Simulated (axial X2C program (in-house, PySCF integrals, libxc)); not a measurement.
# All-electron X2C curves of PdP, part 2 of 2

Computed with an in-house X2C program for linear molecules on PySCF integrals; all-electron X2C, Pd dyall-cv3z, P dyall-v3z. The steps go on from the part before.

## (9) PBE0, 2c

State followed: Ω = 3/2 (excess of +ω over −ω: ω = 3/2). The scan is laid around 2.154 Å, a first estimate of the minimum, and this SCF restarts from the orbitals of the search.

The SCF at the reference distance of 2.154 Å:

```text
two-component X2C + atomic mean field  PBE0
basis functions 196  fitting functions 964  grid points 5079
iter        total energy     max residual
   1      -5381.764334864     2.17e+01
   2      -5383.017477068     1.71e+01
   3      -5384.090190895     1.16e+01
   4      -5384.710703833     2.08e+00
   5      -5384.843396201     1.62e+00
   6      -5384.866228541     9.31e-01
   7      -5384.922357453     4.11e-01
   8      -5384.925665462     2.63e-01
   9      -5384.927695724     8.73e-02
  10      -5384.928941135     5.59e-02
  11      -5384.929713976     7.96e-02
  12      -5384.930023239     3.36e-02
  13      -5384.930135404     2.30e-02
  14      -5384.930174494     2.80e-02
  15      -5384.930191830     5.20e-03
  16      -5384.930199854     1.08e-02
  17      -5384.930203247     2.43e-03
  18      -5384.930204612     2.22e-03
  19      -5384.930205125     7.06e-04
  20      -5384.930205253     7.84e-04
  21      -5384.930205285     2.44e-04
  22      -5384.930205295     1.14e-04
  23      -5384.930205298     1.02e-04
  24      -5384.930205299     4.19e-05
  25      -5384.930205299     3.75e-05
  26      -5384.930205300     2.53e-05
  27      -5384.930205300     9.83e-06
converged
one-electron -7763.67819455  Coulomb 2380.02450599  exact exchange -41.34522333  xc functional -126.77784282  nuclear repulsion 169.51359124  atomic mean-field constant -2.66704184
```

Along the bond, energies from the lowest point:

| R (Å) | E (eV) | μ (D) | HOMO (eV) | LUMO (eV) | iterations |
| --- | --- | --- | --- | --- | --- |
| 1.960 | 0.3143 | -2.41 | -5.88 | -3.49 | 48 |
| 2.025 | 0.1185 | -2.45 | -5.94 | -3.49 | 46 |
| 2.089 | 0.0226 | -2.47 | -6.00 | -3.48 | 46 |
| 2.154 | 0.0000 | -2.49 | -6.06 | -3.47 | 27 |
| 2.229 | 0.0398 | -2.49 | -6.12 | -3.45 | 47 |
| 2.305 | 0.1283 | -2.48 | -6.18 | -3.43 | 47 |
| 2.402 | 0.2866 | -2.47 | -6.26 | -3.40 | 46 |

Dipoles are positive if P is the positive end.

Outer spinors at the reference distance:

```csv
ω,occupied,ε (eV),atomic character,λ mixture
1/2,yes,-16.51,"67% P s, 12% Pd d, 11% Pd p",100% σ
-1/2,yes,-14.25,"61% P s, 17% Pd d, 10% Pd p",100% σ
1/2,yes,-9.36,"63% Pd d, 29% P p, 5% P s","98% σ, 2% π"
-1/2,yes,-9.18,"77% Pd d, 20% P p","96% π, 4% σ"
3/2,yes,-9.02,"76% Pd d, 21% P p","99% π, 1% δ"
-3/2,yes,-8.18,"95% Pd d, 4% P p","50% δ, 50% π"
1/2,yes,-8.15,"88% Pd d, 9% P p","98% π, 2% σ"
-1/2,yes,-8.01,"57% Pd d, 28% P p, 10% P s","96% σ, 4% π"
-3/2,yes,-7.82,"94% Pd d, 5% P p","50% π, 50% δ"
5/2,yes,-7.64,100% Pd d,100% δ
3/2,yes,-7.56,98% Pd d,"98% δ, 2% π"
-5/2,yes,-7.20,100% Pd d,100% δ
1/2,yes,-6.40,"44% P p, 30% Pd s, 24% Pd d",100% σ
-1/2,yes,-6.15,"63% P p, 24% Pd d, 8% Pd p","99% π, 1% σ"
3/2,yes,-6.06,"60% P p, 27% Pd d, 8% Pd p",100% π
-1/2,no,-3.47,"38% Pd s, 38% P p, 22% Pd d","99% σ, 1% π"
1/2,no,-2.42,"67% P p, 18% Pd p, 11% Pd d","99% π, 1% σ"
-3/2,no,-2.35,"67% P p, 18% Pd p, 12% Pd d",100% π
1/2,no,-1.91,"46% Pd s, 36% Pd p, 11% P p","99% σ, 1% π"
```

PBE0 fields in the half plane through the axis: z from -2.4 to 4.5 Å across, distance from the axis 0.15 to 2.25 Å upwards; Pd lies at z = 0 and P at z = 2.154 Å; the ELF is damped to zero where the density is low.

log10 density (e/bohr³). Ten even steps from ' ' (-4.66 ) to '@' (1.76 ):
```
      ....::::::::::::::::::::::::::::::....    
    ....::::::----------------------::::::....  
  ....::::------------------------------::::....
  ..::::----==========================----::::..
....::----====++++++++======++++++======----::..
....::--==++++******++++++++++++++++++==----::::
..::::--==++**######**++++++******++++====--::::
..::::--==++##%%@@%%##**++++##%%%%**++++==--::::
```

ELF. Ten even steps from '0' (0.00 ) to '9' (0.90 ):
```
000000000000011222110000
000000011111124555431000
000001111111246777753100
000001122112467899875200
000011233222578999986410
000012466533587689997520
000013687863660214998520
000013727274636790898631
```

Re = 2.146 Å, ωe = 387 cm⁻¹, ωexe = 1.88 cm⁻¹, Be = 0.1528 cm⁻¹, De = 2.18 eV, μ = -2.48 D.

## (10) HF, 2c

Output at 2.154 Å:

```text
two-component X2C + atomic mean field  HF
basis functions 196  fitting functions 964  grid points 5079
iter        total energy     max residual
   1      -5382.188032457     4.74e-01
   2      -5382.218544496     1.12e-02
   3      -5382.221104054     6.61e-02
   4      -5382.223200036     2.41e-02
   5      -5382.223635731     2.98e-03
   6      -5382.223801147     6.58e-03
   7      -5382.223903330     3.96e-03
   8      -5382.224114900     2.07e-03
   9      -5382.224503154     1.04e-02
  10      -5382.224836930     1.68e-02
  11      -5382.225334084     1.17e-02
  12      -5382.225673675     3.36e-03
  13      -5382.225714586     7.91e-04
  14      -5382.225736202     1.93e-03
  15      -5382.225754617     1.49e-03
  16      -5382.225768404     3.96e-04
  17      -5382.225777326     6.13e-04
  18      -5382.225782130     6.70e-04
  19      -5382.225784725     2.65e-04
  20      -5382.225786290     1.26e-04
  21      -5382.225787289     2.74e-04
  22      -5382.225787871     1.95e-04
  23      -5382.225788162     4.59e-05
  24      -5382.225788275     4.26e-05
  25      -5382.225788305     3.64e-05
  26      -5382.225788311     1.04e-05
  27      -5382.225788312     2.54e-06
converged
one-electron -7763.46097587  Coulomb 2379.94753775  exact exchange -165.55889960  xc functional 0.00000000  nuclear repulsion 169.51359124  atomic mean-field constant -2.66704184
```

No constants are quoted: the lowest point is the long end of the scan.

## (11) BP86, 2c

Output at 2.154 Å:

```text
two-component X2C + atomic mean field  BP86
basis functions 196  fitting functions 964  grid points 5079
iter        total energy     max residual
   1      -5386.056646641     2.01e-01
   2      -5386.060268246     1.30e-01
   3      -5386.062750565     2.52e-02
   4      -5386.062770816     1.88e-02
   5      -5386.063094029     4.21e-03
   6      -5386.063110315     1.83e-03
   7      -5386.063117702     5.66e-04
   8      -5386.063126670     1.44e-03
   9      -5386.063136342     1.34e-03
  10      -5386.063139676     2.99e-04
  11      -5386.063139841     5.96e-05
  12      -5386.063139856     2.69e-05
  13      -5386.063139858     4.43e-06
converged
one-electron -7762.62865534  Coulomb 2378.92216980  exact exchange 0.00000000  xc functional -169.20320372  nuclear repulsion 169.51359124  atomic mean-field constant -2.66704184
```

Re = 2.144 Å, ωe = 402 cm⁻¹, ωexe = 1.8 cm⁻¹, Be = 0.153 cm⁻¹, De = 2.67 eV, μ = -2.12 D.

## (12) Correlated methods, 2c

Correlated methods: 15 electrons correlated (frozen shells, counted by type: Pd 4 s, 3 p, 1 d; P 2 s, 1 p), 259 virtual spinors in MP2, 90 natural virtuals in coupled cluster.

Output of the correlated part at 2.154 Å:

```text
correlated 15  virtual 259  natural virtual 90  E(MP2) -0.497499979  MP2 remainder -0.045670433
iter   CCSD correlation   residual
   1     -0.423001337   1.82e-01
   2     -0.437829460   8.49e-02
   3     -0.443724839   4.75e-02
   4     -0.445537178   2.83e-02
   5     -0.446983995   1.49e-02
   6     -0.447358454   5.83e-03
   7     -0.447411025   2.44e-03
   8     -0.447453706   1.23e-03
   9     -0.447441250   7.50e-04
  10     -0.447455150   4.83e-04
  11     -0.447449006   3.57e-04
  12     -0.447454121   2.56e-04
  13     -0.447453290   1.59e-04
  14     -0.447452882   8.34e-05
  15     -0.447453222   3.92e-05
  16     -0.447453117   2.14e-05
  17     -0.447453033   1.20e-05
  18     -0.447452998   7.21e-06
  19     -0.447452842   3.98e-06
  20     -0.447452856   2.18e-06
(T) -0.021389947  T1 0.0744  D1 0.2369  max T2 0.057
```

MP2: No constants are quoted: the reference changes its character somewhere along the scan, so the fit is set aside.

CCSD: No constants are quoted: the reference changes its character somewhere along the scan, so the fit is set aside.

CCSD(T): No constants are quoted: the reference changes its character somewhere along the scan, so the fit is set aside.

## (13) A higher determinant, 2c

State: Ω = 1/2 (excess of +ω over −ω: 2 × ω = -1/2, ω = 3/2).

Output at the reference distance:

```text
two-component X2C + atomic mean field  PBE0
basis functions 196  fitting functions 964  grid points 5079
iter        total energy     max residual
   1      -5381.725167104     2.15e+01
   2      -5383.024014088     1.69e+01
   3      -5384.132168495     1.08e+01
   4      -5384.719115683     2.16e+00
   5      -5384.773530580     1.06e+00
   6      -5384.861484047     8.36e-01
   7      -5384.905165174     1.02e+00
   8      -5384.916776701     2.02e-01
   9      -5384.918513221     1.43e-01
  10      -5384.919496437     6.04e-02
  11      -5384.920514875     5.42e-02
  12      -5384.920820630     1.90e-02
  13      -5384.920901836     1.25e-02
  14      -5384.920927851     1.02e-02
  15      -5384.920934683     6.60e-03
  16      -5384.920936722     2.31e-03
  17      -5384.920937197     1.74e-03
  18      -5384.920937337     3.37e-04
  19      -5384.920937369     2.98e-04
  20      -5384.920937381     1.68e-04
  21      -5384.920937383     1.15e-04
  22      -5384.920937384     4.95e-05
  23      -5384.920937384     2.87e-05
  24      -5384.920937384     1.02e-05
converged
one-electron -7763.34845660  Coulomb 2379.69079455  exact exchange -41.34127059  xc functional -126.76855415  nuclear repulsion 169.51359124  atomic mean-field constant -2.66704184
```

| R (Å) | E above the lowest PBE0 point (eV) |
| --- | --- |
| 1.960 | 0.603 |
| 2.025 | 0.393 |
| 2.089 | 0.285 |
| 2.154 | 0.252 |
| 2.229 | 0.282 |
| 2.305 | 0.363 |
| 2.402 | 0.513 |

Re = 2.156 Å, ωe = 382 cm⁻¹, ωexe = 1.92 cm⁻¹, Be = 0.1513 cm⁻¹, μ = -2.64 D. Te = 0.25 eV.

## (14) The 2c curves together

Energy (eV) of the followed determinant, 2c, from each level's lowest point:

| R (Å) | PBE0 | HF (jumps) | MP2 (its reference jumps) | CCSD (its reference jumps) | CCSD(T) (its reference jumps) | BP86 |
| --- | --- | --- | --- | --- | --- | --- |
| 1.960 | 0.314 | 0.904 | 0.118 | 0.287 | 0.238 | 0.329 |
| 2.025 | 0.118 | 0.627 | 0.000 | 0.081 | 0.045 | 0.123 |
| 2.089 | 0.023 | 0.431 | 0.185 | 0.000 | 0.000 | 0.023 |
| 2.154 | 0.000 | 0.266 | 0.534 | 0.019 | 0.058 | 0.000 |
| 2.229 | 0.040 | 0.124 | 0.760 | 0.080 | 0.147 | 0.044 |
| 2.305 | 0.128 | 0.039 | 0.938 | 0.179 | 0.271 | 0.141 |
| 2.402 | 0.287 | 0.000 | 1.150 | 0.344 | 0.462 | 0.314 |

The whole job took 4.6 min on 1 thread of Arm Neoverse V1, shared host; peak memory 0.96 GiB.

## (15) Results

The summary covers parts 1 to 2.

Lowest determinant that the search found at its distance, spin-free: M_S = 3/2, Λ = 0 (beyond closed shells: σα, π+α, π-α).

Lowest determinant that the search found at its distance, 2c: Ω = 3/2 (excess of +ω over −ω: ω = 3/2).

```csv
Hamiltonian,level,Re (Å),ωe (cm⁻¹),De (eV),μ (D)
spin-free,PBE0,2.145,388,2.17,-2.47
spin-free,BP86,2.144,402,2.66,-2.13
2c,PBE0,2.146,387,2.18,-2.48
2c,BP86,2.144,402,2.67,-2.12
```

Dipoles are positive if P is the positive end. No constants: spin-free HF (the lowest point is the long end of the scan); spin-free MP2 (the reference changes its character somewhere along the scan, so the fit is set aside); spin-free CCSD (the reference changes its character somewhere along the scan, so the fit is set aside); spin-free CCSD(T) (the reference changes its character somewhere along the scan, so the fit is set aside); 2c HF (the lowest point is the long end of the scan); 2c MP2 (the reference changes its character somewhere along the scan, so the fit is set aside); 2c CCSD (the reference changes its character somewhere along the scan, so the fit is set aside); 2c CCSD(T) (the reference changes its character somewhere along the scan, so the fit is set aside).

Time per point (s) on 1 thread of Arm Neoverse V1, shared host (2c runs); the times are rough: PBE0 2.8, BP86 1.3.

**Reading.** At PBE0, going from spin-free to two-component changes Re by +1 mÅ, ωe by -0.3 %; the spin-free picture holds up (part of it comes from the scalar share of the two-electron terms). It costs about 1.7 times the time. De moves by +0.01 eV; both De rest on single-determinant atoms, which can miss part of an open shell's spin–orbit lowering.

De refers to Pd + P, each in the lowest determinant found, which need not be this curve's own limit. Each curve is one determinant whose occupation by symmetry is held fixed; it was picked as the lowest of a PBE0 search that is not exhaustive. De is counted from the lowest determinant-based energies of the atoms at the same level, without counterpoise correction. Density functionals use the spin component along the axis (collinear). With several unpaired electrons one determinant need not be a pure state.
